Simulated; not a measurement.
# 12 HCl in a periodic box: molecular dynamics

The plan is to see how the packed molecules move, order and perhaps react. The start is relaxed first. Runs: 300 steps of 0.75 fs under a Langevin thermostat at 350 K; 400 steps of 0.75 fs at constant energy, with velocities drawn for 350 K. The molecules were packed at random to 0.913 g/cm³.

All numbers below are computed with an electronic-structure code (DFT PBE, plane waves, PAW, scalar-relativistic, no spin polarisation).

### 1 Starting point

The cell holds 24 atoms (Cl12H12): a = 9.266 Å, b = 9.266 Å, c = 9.266 Å, α = 90.00°, β = 90.00°, γ = 90.00°.

The coordinates stand in the first input below.

### 2 Relaxing the start

File input.yaml:

```yaml
accuracy: low
crystal:
  lattice:
    - [9.266127, 0.0, 0.0]
    - [0.0, 9.266127, 0.0]
    - [0.0, 0.0, 9.266127]
  atoms:
    - { symbol: Cl, position: [0.0271088, 0.600445, 0.1132826] }
    - { symbol: H, position: [0.022249, 0.6176682, -0.0236884] }
    - { symbol: Cl, position: [0.0513406, 0.6333101, 0.6768375] }
    - { symbol: H, position: [0.0965009, 0.5216251, 0.7444268] }
    - { symbol: Cl, position: [0.4272074, 0.5525696, -0.0174505] }
    - { symbol: H, position: [0.5434756, 0.4983914, 0.033811] }
    - { symbol: Cl, position: [0.4673428, 0.9715972, 0.5747086] }
    - { symbol: H, position: [0.4664319, 0.9657767, 0.4366991] }
    - { symbol: Cl, position: [0.0616606, 0.1972508, 0.1097582] }
    - { symbol: H, position: [0.0783361, 0.1884789, -0.0270858] }
    - { symbol: Cl, position: [0.6466399, 0.1458512, 1.0348782] }
    - { symbol: H, position: [0.72244, 0.1616938, 0.9204899] }
    - { symbol: Cl, position: [0.9250911, 0.9502825, 0.5312801] }
    - { symbol: H, position: [1.0046573, 0.9922563, 0.426453] }
    - { symbol: Cl, position: [0.7039942, 0.6077108, 0.6608491] }
    - { symbol: H, position: [0.7703206, 0.6989091, 0.5810681] }
    - { symbol: Cl, position: [0.2334216, 0.8589941, 0.1600501] }
    - { symbol: H, position: [0.3619934, 0.9039045, 0.1369486] }
    - { symbol: Cl, position: [0.3080699, 0.5844606, 0.4725056] }
    - { symbol: H, position: [0.3245055, 0.5989991, 0.3361244] }
    - { symbol: Cl, position: [0.9109316, 0.966293, 0.9216834] }
    - { symbol: H, position: [1.0196817, 0.9439921, 1.0038868] }
    - { symbol: Cl, position: [0.9526599, 0.3300911, 0.4966133] }
    - { symbol: H, position: [0.8888051, 0.3866989, 0.3879881] }
basis:
  ecutwfc: 420.0
kpoints:
  mp_grid: { grid: [1, 1, 1] }
hamiltonian:
  xc: pbe
scf:
  occupations: { method: fermi_dirac, width: 0.02 }
  lower_state_search: "off"
relax:
  f_tol: 0.3
  max_steps: 15
  adjacent_minimum: "off"
```

Launch:

```console
dft run input.yaml --threads 1 --pin off --max-ram 3072MiB --backend cpu --events-out ev --progress --plain --runs-dir out
```

Output, shortened:

```text
Warning: RAYON_NUM_THREADS=1 ignored (pool sized by the plan → 1); use --threads N
[...]
Pseudopotentials: kind: paw
Pseudopotential: Cl, paw, valence charge 7, recommended cutoff 420 eV (normal), Cl.paw
Pseudopotential: H, paw, valence charge 1, recommended cutoff 420 eV (normal), H.paw
Functional definition: PBE
[...]
Crystal: 24 atoms, lattice volume = 795.600 Å³
Basis set: ecut = 420 eV, 15515 PW (Γ), exchange–correlation on 128×128×128 points (8 copies of the dense FFT grid, shifted against one another)
Bands: 72, of which v1, the nominal top of the filled ones, is band 48 counted from 1 (47 counted from 0)
Symmetry: 1 space group operations
Space group: P1 (ITA 1), of the structure as read, at distance tolerance 9.3e-5 Å
k-points: 1
[...]
SCF iter   1: F=—  HF=-13154.206943 eV  |F-HF|=—  |Δ(HF+E_count)|=         —  Δρ=1.47e-3  dr2=3.11e-2  ethr=1.77e-3  ⟨swp⟩=6.0  Hψ=319  notcnv=0  defer=11
[...]
relax step   1: F+E_penalty+E_count = -13154.19369217 eV  Δ(F+E_penalty+E_count) = +0.000e0 eV  max|allowed force component| = 7.617e-1 eV/Å  Δτ_max = 0.0000 Å  (6 SCF iters, dr2 threshold 1.00e-4 eV, accepted)
[...]
relax step   5: F+E_penalty+E_count = -13155.34436512 eV  Δ(F+E_penalty+E_count) = -1.592e-1 eV  max|allowed force component| = 5.609e-1 eV/Å  Δτ_max = 0.1948 Å  (5 SCF iters, dr2 threshold 1.00e-4 eV, accepted)
[...]
relax step   6: F+E_penalty+E_count = -13155.50912080 eV  Δ(F+E_penalty+E_count) = -1.648e-1 eV  max|allowed force component| = 2.980e-1 eV/Å  Δτ_max = 0.2000 Å  (5 SCF iters, dr2 threshold 1.00e-4 eV, accepted)
```

### 3 The output, continued: start relaxed

Output, continued:

```text
preconditioner: auto → Resta (q_TF=auto, 1.918 Å⁻¹)  ε∞=2.1  [insulator: Δε(μ)=5.056 eV  Ē_g=12.491 eV  σ=0.020 eV  W_gap=1.00  n_scr=80 (ndim 8)  ℏωp=12.9 eV  f_vac=0.352  D(μ)=0.00/eV (n_scr^D=0)  ε∞_Penn≈2.1]
relax step   7: F+E_penalty+E_count = -13155.50912747 eV  Δ(F+E_penalty+E_count) = -6.673e-6 eV  max|allowed force component| = 2.983e-1 eV/Å  Δτ_max = 0.0000 Å  (4 SCF iters, accepted)
preconditioner: auto → Resta (q_TF=auto, 1.918 Å⁻¹)  ε∞=2.1  [insulator: Δε(μ)=5.080 eV  Ē_g=12.485 eV  σ=0.020 eV  W_gap=1.00  n_scr=80 (ndim 8)  ℏωp=12.9 eV  f_vac=0.353  D(μ)=0.00/eV (n_scr^D=0)  ε∞_Penn≈2.1]
relax step   8: F+E_penalty+E_count = -13155.63456490 eV  Δ(F+E_penalty+E_count) = -1.254e-1 eV  max|allowed force component| = 5.900e-1 eV/Å  Δτ_max = 0.1933 Å  (8 SCF iters, accepted)
preconditioner: auto → Resta (q_TF=auto, 1.918 Å⁻¹)  ε∞=2.1  [insulator: Δε(μ)=5.157 eV  Ē_g=12.507 eV  σ=0.020 eV  W_gap=1.00  n_scr=80 (ndim 8)  ℏωp=12.9 eV  f_vac=0.354  D(μ)=0.00/eV (n_scr^D=0)  ε∞_Penn≈2.1]
relax step   9: F+E_penalty+E_count = -13155.74187091 eV  Δ(F+E_penalty+E_count) = -1.073e-1 eV  max|allowed force component| = 5.473e-1 eV/Å  Δτ_max = 0.1971 Å  (5 SCF iters, dr2 threshold 1.00e-4 eV, accepted)
preconditioner: auto → Resta (q_TF=auto, 1.918 Å⁻¹)  ε∞=2.1  [insulator: Δε(μ)=5.262 eV  Ē_g=12.550 eV  σ=0.020 eV  W_gap=1.00  n_scr=80 (ndim 8)  ℏωp=12.9 eV  f_vac=0.356  D(μ)=0.00/eV (n_scr^D=0)  ε∞_Penn≈2.1]
relax step  10: F+E_penalty+E_count = -13155.86121133 eV  Δ(F+E_penalty+E_count) = -1.193e-1 eV  max|allowed force component| = 4.341e-1 eV/Å  Δτ_max = 0.1950 Å  (5 SCF iters, dr2 threshold 1.00e-4 eV, accepted)
preconditioner: auto → Resta (q_TF=auto, 1.918 Å⁻¹)  ε∞=2.1  [insulator: Δε(μ)=5.353 eV  Ē_g=12.557 eV  σ=0.020 eV  W_gap=1.00  n_scr=80 (ndim 8)  ℏωp=12.9 eV  f_vac=0.359  D(μ)=0.00/eV (n_scr^D=0)  ε∞_Penn≈2.1]
relax step  11: F+E_penalty+E_count = -13155.93143150 eV  Δ(F+E_penalty+E_count) = -7.022e-2 eV  max|allowed force component| = 3.861e-1 eV/Å  Δτ_max = 0.2000 Å  (4 SCF iters, dr2 threshold 1.00e-4 eV, accepted)
preconditioner: auto → Resta (q_TF=auto, 1.918 Å⁻¹)  ε∞=2.1  [insulator: Δε(μ)=5.424 eV  Ē_g=12.581 eV  σ=0.020 eV  W_gap=1.00  n_scr=80 (ndim 8)  ℏωp=12.9 eV  f_vac=0.362  D(μ)=0.00/eV (n_scr^D=0)  ε∞_Penn≈2.1]
relax step  12: F+E_penalty+E_count = -13156.00747062 eV  Δ(F+E_penalty+E_count) = -7.604e-2 eV  max|allowed force component| = 3.593e-1 eV/Å  Δτ_max = 0.1951 Å  (5 SCF iters, dr2 threshold 9.38e-5 eV, accepted)
preconditioner: auto → Resta (q_TF=auto, 1.918 Å⁻¹)  ε∞=2.0  [insulator: Δε(μ)=5.462 eV  Ē_g=12.607 eV  σ=0.020 eV  W_gap=1.00  n_scr=80 (ndim 8)  ℏωp=12.9 eV  f_vac=0.365  D(μ)=0.00/eV (n_scr^D=0)  ε∞_Penn≈2.0]
relax step  13: F+E_penalty+E_count = -13156.08403227 eV  Δ(F+E_penalty+E_count) = -7.656e-2 eV  max|allowed force component| = 2.890e-1 eV/Å  Δτ_max = 0.2000 Å  (5 SCF iters, dr2 threshold 1.00e-4 eV, accepted)
preconditioner: auto → Resta (q_TF=auto, 1.918 Å⁻¹)  ε∞=2.0  [insulator: Δε(μ)=5.457 eV  Ē_g=12.616 eV  σ=0.020 eV  W_gap=1.00  n_scr=80 (ndim 8)  ℏωp=12.9 eV  f_vac=0.364  D(μ)=0.00/eV (n_scr^D=0)  ε∞_Penn≈2.0]
relax step  14: F+E_penalty+E_count = -13156.08403465 eV  Δ(F+E_penalty+E_count) = -2.386e-6 eV  max|allowed force component| = 2.889e-1 eV/Å  Δτ_max = 0.0000 Å  (4 SCF iters, accepted)
preconditioner: auto → Resta (q_TF=auto, 1.918 Å⁻¹)  ε∞=2.0  [insulator: Δε(μ)=5.478 eV  Ē_g=12.627 eV  σ=0.020 eV  W_gap=1.00  n_scr=80 (ndim 8)  ℏωp=12.9 eV  f_vac=0.367  D(μ)=0.00/eV (n_scr^D=0)  ε∞_Penn≈2.0]
relax step  15: F+E_penalty+E_count = -13156.13596574 eV  Δ(F+E_penalty+E_count) = -5.193e-2 eV  max|allowed force component| = 2.359e-1 eV/Å  Δτ_max = 0.1943 Å  (7 SCF iters, accepted)
Free energy (F): -13156.135966 eV
Harris-Foulkes:  -13156.135966 eV  (|F-HF|=2.57e-8)
Internal energy: -13156.135966 eV  (E = F + TS)
E sigma→0 (E₀):  -13156.135966 eV
Fermi energy:    -1.395056 eV
--- Per-component energies (eV) ---
  E_band       = -853.757681
  E_kinetic    = 2073.237723
  E_local      = -5550.379566  (includes V_loc(G=0)·N_el)
  E_nonlocal   = 361.833953
  E_hartree    = 1907.938347
  E_xc         = -1379.507512
  E_vxc        = -1584.501310  (∫ρ·V_xc dr)
  E_paw        = -7917.550304  (= ΣΔE_a)
[...]
  E_vpaw       = 30.185952  (= ΣTr[D̂ρ^β])
  E_aug_tail   = -0.012015  (compensation charges beyond the density's cutoff)
  E_ewald      = -2651.696591
  E_smearing   = -0.000000  (= −TS)
  E_closure    = -0.000000  (closes the sum)
  Σ components = -13156.135966   (vs F -13156.135966, Δ=0.00e0)
--- Forces (eV/Å), atoms counted from 1 ---
  atom   1  Cl    -0.01941165     0.01891151    -0.00844282
  atom   2  H      0.00884842     0.00079496    -0.03286842
  atom   3  Cl     0.00284383    -0.02626833    -0.01260458
  atom   4  H      0.03114209     0.01245433     0.01093893
  atom   5  Cl     0.02882869    -0.03517161     0.00525581
  atom   6  H     -0.01459237     0.03318062     0.01793805
  atom   7  Cl    -0.06024280    -0.22786069    -0.11453735
  atom   8  H      0.06033587     0.16948248     0.09525456
  atom   9  Cl    -0.03568897    -0.06754475    -0.04967745
  atom  10  H      0.04931523     0.08060853     0.05725401
  atom  11  Cl    -0.03779168     0.01870164     0.03756831
  atom  12  H      0.02432840    -0.01413559    -0.00307395
  atom  13  Cl     0.07591338    -0.01905994    -0.01622115
  atom  14  H     -0.07481274    -0.01141285     0.01352761
  atom  15  Cl     0.02148836     0.03166562    -0.01063926
  atom  16  H     -0.01127564    -0.04295339    -0.03165374
  atom  17  Cl     0.09241031     0.07599784    -0.04690406
  atom  18  H     -0.08469107    -0.07489728     0.01889857
  atom  19  Cl    -0.00823708     0.00240997     0.02638624
  atom  20  H      0.03218022     0.02221376    -0.02515211
  atom  21  Cl    -0.01730457     0.00198281    -0.00341925
  atom  22  H     -0.04013492     0.00035679    -0.00907222
  atom  23  Cl    -0.23592420     0.20160628     0.00555592
  atom  24  H      0.21248468    -0.15109688     0.07572709
  max |Σ_I F_I| component: 3.87e-5 eV/Å
--- Relaxed structure (15 steps of the walk, 15 accepted, 0 SCFs on fresh bases) ---
  F+E_penalty+E_count = -13156.13596574 eV   max|allowed force component| = 2.359e-1 eV/Å
  atoms:
    - { symbol: Cl, position: [-0.056824971838717396, 0.6914683841137383, 0.09449083533917912] }
    - { symbol: H, position: [0.009413202091457705, 0.6372209113605524, -0.018380654013170284] }
    - { symbol: Cl, position: [0.13008930105989042, 0.619498594024144, 0.7670603225304482] }
    - { symbol: H, position: [0.08170162127744875, 0.5049272259820126, 0.6984574556100527] }
    - { symbol: Cl, position: [0.47731660214519184, 0.5546427284102896, 0.045783532781614025] }
    - { symbol: H, position: [0.5273865137336774, 0.4235511210623755, 0.04539024680491376] }
    - { symbol: Cl, position: [0.45451720231117626, 0.979269024860411, 0.5385514566025709] }
    - { symbol: H, position: [0.4162744917421012, 0.8560658621271217, 0.4807823308840491] }
    - { symbol: Cl, position: [0.11998584894390298, 0.2914513554151773, 0.08805839335447317] }
    - { symbol: H, position: [0.06166132896906017, 0.18083880021095045, 0.02376785785290848] }
    - { symbol: Cl, position: [0.5918278335455089, 0.15968053770446194, 1.0705559996983314] }
    - { symbol: H, position: [0.7018248896356217, 0.10537479780359578, 1.000018629711092] }
    - { symbol: Cl, position: [0.8718726958903522, 0.9235323234105994, 0.4514366747146563] }
    - { symbol: H, position: [1.0098876294207686, 0.9034092913607012, 0.44204205498634586] }
    - { symbol: Cl, position: [0.7179812891446482, 0.585973117973916, 0.5782977573877367] }
    - { symbol: H, position: [0.7863268104725029, 0.7055001106232288, 0.5465703493234092] }
    - { symbol: Cl, position: [0.2894228667408879, 0.8991098372443657, 0.11231258984702416] }
    - { symbol: H, position: [0.3955925770825165, 0.9882456985797266, 0.08773566255129676] }
    - { symbol: Cl, position: [0.32308465768277583, 0.6153261340781218, 0.4097024340188162] }
    - { symbol: H, position: [0.37517239766792904, 0.5925312115906419, 0.28090976989122807] }
    - { symbol: Cl, position: [0.9063245067905314, 1.0109713040382864, 0.8987906807778423] }
    - { symbol: H, position: [0.9235714491174593, 0.8956057807422344, 0.9815381482561913] }
    - { symbol: Cl, position: [1.0068496360136685, 0.3338893651873003, 0.5417262701274623] }
    - { symbol: H, position: [0.8936051203596401, 0.4191665820960477, 0.5265190009615285] }
```

Run time: 49 s. Hardware: 1 thread of Arm Neoverse V1, shared host; peak memory 0.55 GiB.

Relaxation path:

```
step  energy from step 1 (eV/cell)  largest force component (eV/Å)
   1                        0.0000                          0.7617
   2                       -0.4993                          0.6172
   3                       -0.7637                          0.4918
   4                       -0.9915                          0.4202
   5                       -1.1507                          0.5609
   6                       -1.3154                          0.2980
   7                       -1.3154                          0.2983
   8                       -1.4409                          0.5900
   9                       -1.5482                          0.5473
  10                       -1.6675                          0.4341
  11                       -1.7377                          0.3861
  12                       -1.8138                          0.3593
  13                       -1.8903                          0.2890
  14                       -1.8903                          0.2889
  15                       -1.9423                          0.2359
```

Step 1 is the start. Steps 7, 14 solve the same geometry again.

Largest move: H24, 1.32 Å.

(Part 1 of 3 ends here.)
